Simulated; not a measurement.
# InCuO: what a guessed cell relaxes into

The task: take a trial cell of InCuO to zero force and stress.

Method: DFT PBE, scalar-relativistic, plane waves, PAW.

## (1) The starting structure

Symmetry: P-6m2, No. 187, hexagonal system. Conventional cell: a = 3.785 Å, b = 3.785 Å, c = 4.132 Å, α = 90.00°, β = 90.00°, γ = 120.00°. In (site symmetry -6m2) is surrounded by 3 Cu at 2.19 Å and 6 O at 3.01 Å. Around Cu (site symmetry -6m2) lie 3 In at 2.19 Å and 6 O at 3.01 Å. Around O (site symmetry -6m2) lie 6 Cu at 3.01 Å and 6 In at 3.01 Å.

Structure file:

```
In Cu O
1.0
     3.78490    0.00000    0.00000
    -1.89245    3.27782    0.00000
     0.00000    0.00000    4.13158
In Cu O
1 1 1
Direct
  0.66667 0.33333 0.50000
  0.33333 0.66667 0.50000
  0.00000 0.00000 0.00000
```

Recipe of the guess: species swapped into a database cell of BaSbPt (P-6m2, No. 187), with O on the Ba sites, In on the Sb sites and Cu on the Pt sites. Lengths come from tabulated atomic sizes and are only a guess.

## (2) The guess as it stands, on a coarse mesh

File input.yaml:

```yaml
crystal:
  lattice:
    - [3.78490183, 0.0, 0.0]
    - [-1.89245091, 3.27782113, 0.0]
    - [0.0, 0.0, 4.13158285]
  atoms:
    - { symbol: In, position: [0.66666667, 0.33333333, 0.5] }
    - { symbol: Cu, position: [0.33333333, 0.66666667, 0.5], spin: 1.0 }
    - { symbol: O, position: [0.0, 0.0, 0.0] }
basis:
  ecutwfc: 420
kpoints:
  mp_grid: { grid: [6, 6, 4] }
hamiltonian:
  xc: pbe
scf:
  occupations: { method: gaussian, width: 0.1 }
  lower_state_search: "off"
output:
  forces: true
  stress: true
  eigenvalues: true
  populations: true
magnetization:
  spin_polarized: true
```

Started as:

```console
$ dft run input.yaml --threads 1 --pin off --max-ram 2560MiB --backend cpu --events-out ev --progress --plain --runs-dir out
```

The program printed (excerpt; [...] marks lines left out):

```text
Warning: RAYON_NUM_THREADS=1 ignored (pool sized by the plan → 1); use --threads N
[...]
Pseudopotentials: kind: paw
Pseudopotential: In, paw, valence charge 13, recommended cutoff 420 eV (normal), In.paw
Pseudopotential: Cu, paw, valence charge 19, recommended cutoff 420 eV (normal), Cu.paw
Pseudopotential: O, paw, valence charge 6, recommended cutoff 420 eV (normal), O.paw
Functional definition: PBE
[...]
Crystal: 3 atoms, lattice volume = 51.257 Å³
Basis set: ecut = 420 eV, 1009 PW (Γ), exchange–correlation on 54×54×60 points (8 copies of the dense FFT grid, shifted against one another)
Bands: 24, of which v1, the nominal top of the filled ones, is band 19 counted from 1 (18 counted from 0)
Symmetry: 12 space group operations
[...]
E sigma→0 (E₀):  -12784.529206 eV
Entropy (-TS):   -0.006515 eV (-2.172 meV/atom)
Fermi energy:    8.462503 eV
[...]
--- Forces (eV/Å), atoms counted from 1 ---
  atom   1  In     0.00000000     0.00000000     0.00000000
  atom   2  Cu     0.00000000    -0.00000000    -0.00000000
  atom   3  O      0.00000000    -0.00000000    -0.00000000
[...]
--- Stress (GPa, compression-positive) ---
       36.016539      -0.000000       0.000000
       -0.000000      36.016539       0.000000
        0.000000       0.000000     -19.487170
  P = ⅓ Tr σ = 17.5153 GPa (175.153 kbar)
--- Band table (eV; the first three rows and the last of 42) ---
[... band rows left out ...]
[...]
--- Löwdin populations: 3 sites ---
  site symbol       q [e]    m [muB]
     0     In     12.8011    -0.0017
     1     Cu     18.4236     0.0023
     2      O      6.6341     0.0286
  spilling = 0.003717 (of n_electrons = 38.000000)
```

It took 9.6 s on 1 thread of AMD EPYC 9R45 (Zen 5), shared host; peak memory 0.39 GiB.

By site:

```
atom  Löwdin electrons
 In1             12.80
 Cu2             18.42
  O3              6.63
```

The probe gives pressure 17.5 GPa, largest force 0.00 eV/Å, gap on this mesh none (metal). A cheap, loose relaxation comes first.

(Continued in part 2 of 3.)
